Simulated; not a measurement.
# C7H8 (cycloheptatriene): BLYP/6-31G(d) (spherical functions)

What is the electronic atomisation energy of C7H8 (cycloheptatriene) at BLYP/6-31G* (spherical functions)? 

The calculation is run with an electronic-structure code.

23 further runs of the same task are left out: 23 set aside as unsound or not needed. Runs told in other sessions of the task aren't counted.

## (1) Starting point

The species is C7H8 (15 atoms), meant as a singlet with charge 0. As SMILES, `C1=CC=CCC=C1`. The shape is that of a PBE0-D4/def2-TZVP optimisation.

Bond lengths: C1–C2 1.357 Å, C2–C3 1.436 Å, C3–C4 1.343 Å, C4–C5 1.495 Å, C5–C6 1.495 Å, C1–C7 1.436 Å, C6–C7 1.343 Å, C1–H8 1.086 Å, C2–H9 1.086 Å, C3–H10 1.087 Å, C4–H11 1.086 Å, C5–H12 1.090 Å, C5–H13 1.097 Å, C6–H14 1.086 Å, C7–H15 1.087 Å. Some angles: C1–C2–C3 125.5°, C2–C1–C7 125.5°, C2–C3–C4 124.9°, C3–C4–C5 121.3°, C4–C5–C6 106.8°, C5–C6–C7 121.3°, C1–C7–C6 124.9°, C1–C2–H9 117.2°, C3–C2–H9 116.7°, C2–C1–H8 117.2°.

## (2) The energy at BLYP/6-31G(d) (spherical functions)

run.yaml

```yaml
crystal:
  periodic: [false, false, false]
  atoms:
    - symbol: C
      position_ang: [-0.835120, -0.078770, 1.392580]
    - symbol: C
      position_ang: [0.472550, -0.428390, 1.495360]
    - symbol: C
      position_ang: [1.333660, -0.768530, 0.397280]
    - symbol: C
      position_ang: [1.245670, -0.249970, -0.838600]
    - symbol: C
      position_ang: [0.327950, 0.892080, -1.137990]
    - symbol: C
      position_ang: [-1.067850, 0.368570, -1.020440]
    - symbol: C
      position_ang: [-1.580730, 0.010660, 0.168220]
    - symbol: H
      position_ang: [-1.400940, 0.004360, 2.316380]
    - symbol: H
      position_ang: [0.863310, -0.601020, 2.494350]
    - symbol: H
      position_ang: [2.093760, -1.520590, 0.591580]
    - symbol: H
      position_ang: [1.859820, -0.655060, -1.636960]
    - symbol: H
      position_ang: [0.516290, 1.305270, -2.128780]
    - symbol: H
      position_ang: [0.482450, 1.687460, -0.398080]
    - symbol: H
      position_ang: [-1.678030, 0.290820, -1.915020]
    - symbol: H
      position_ang: [-2.632790, -0.256880, 0.220090]
basis:
  gaussian:
    orbitals: 6-31G_st_-spherical.json
output: {orbitals: {seedname: orbitals}}
accuracy: high
hamiltonian:
  xc: {name: BLYP}
```

The basis set 6-31G* is read from a file made from the Basis Set Exchange's data (not shown).

Launch:

```console
$ dft run run.yaml --threads 1 --pin off --max-ram 3480MiB --events-out events.jsonl --progress --plain --runs-dir runs
```

Log:

```text
Warning: RAYON_NUM_THREADS=1 ignored (pool sized by the plan → 1); use --threads N
Functional definition: BLYP
  name "BLYP"
  parameter beta = 0.0042
  parameter a = 0.04918
  parameter b = 0.132
  parameter c = 0.2533
  parameter d = 0.349
  exchange = b88_x(beta = beta)
  correlation = lyp_c(a = a, b = b, c = c, d = d)
2919 factors; integrals over basis functions are off by at most 3.1e-9 eV
mean field evaluation 1: about -7371.7775 eV, gradient 6.6e1 eV
mean field evaluation 2: about -7360.1964 eV, gradient 9.5e1 eV
mean field evaluation 4: about -7384.0124 eV, gradient 2.0e0 eV
mean field evaluation 8: about -7384.0013 eV, gradient 4.9e-1 eV
mean field evaluation 16: about -7384.0020 eV, gradient 9.2e-5 eV
mean field -7384.00195836 eV, -271.3570669133 hartree, gradient 3.0e-8 eV, S^2 0.000000; 0 other end points of the search recorded, 0 dependent functions left out
reference -7384.00201597 eV, -271.3570690305 hartree; 25, 25 occupied and 89, 89 virtual orbitals, 2919 factors
Total energy: -7384.00201597 eV, -271.3570690305 hartree
```

Wall time 26 s (1 thread of Arm Neoverse N1, shared host); peak memory 0.42 GiB.

## (3) The C atom at the same level

job.yaml

```yaml
crystal:
  periodic: [false, false, false]
  atoms:
    - {symbol: C, position_ang: [0.000000, 0.000000, 0.000000]}
basis:
  gaussian: {orbitals: 6-31G_st_-spherical.json}
magnetization: {spin_polarized: true, initial_magnetization: 2}
hamiltonian: {xc: {name: BLYP}}
accuracy: high
```

The basis set 6-31G* is read from a file made from the Basis Set Exchange's data (not shown).

Run the same way, it converges to -37.82999 Eh (log not shown).

## (4) The H atom, same level

in.yaml

```yaml
crystal:
  periodic: [false, false, false]
  atoms:
    - symbol: H
      position_ang: [0.000000, 0.000000, 0.000000]
basis:
  gaussian:
    orbitals: "6-31G*"
accuracy: high
hamiltonian:
  xc: {name: BLYP}
magnetization:
  spin_polarized: true
  initial_magnetization: 1
```

Run the same way, it converges to -0.49545 Eh (log not shown).

## (5) What came out

Level: BLYP/6-31G* (spherical functions).

| quantity | value |
| --- | --- |
| molecule: total energy | -271.35707 Eh |
| molecule: HOMO energy | -4.87 eV |
| molecule: LUMO energy | -1.19 eV |
| molecule: HOMO–LUMO gap | 3.67 eV |
| C atom: total energy | -37.82999 Eh |
| C atom: ⟨S²⟩ | 2.002 |
| H atom: total energy | -0.49545 Eh |
| H atom: ⟨S²⟩ | 0.750 |
| electronic atomisation energy | 70.302 eV |

What this shows: Taking the molecule apart into free atoms costs 70.30 eV (1621 kcal/mol), before zero-point energy and without spin-orbit coupling.
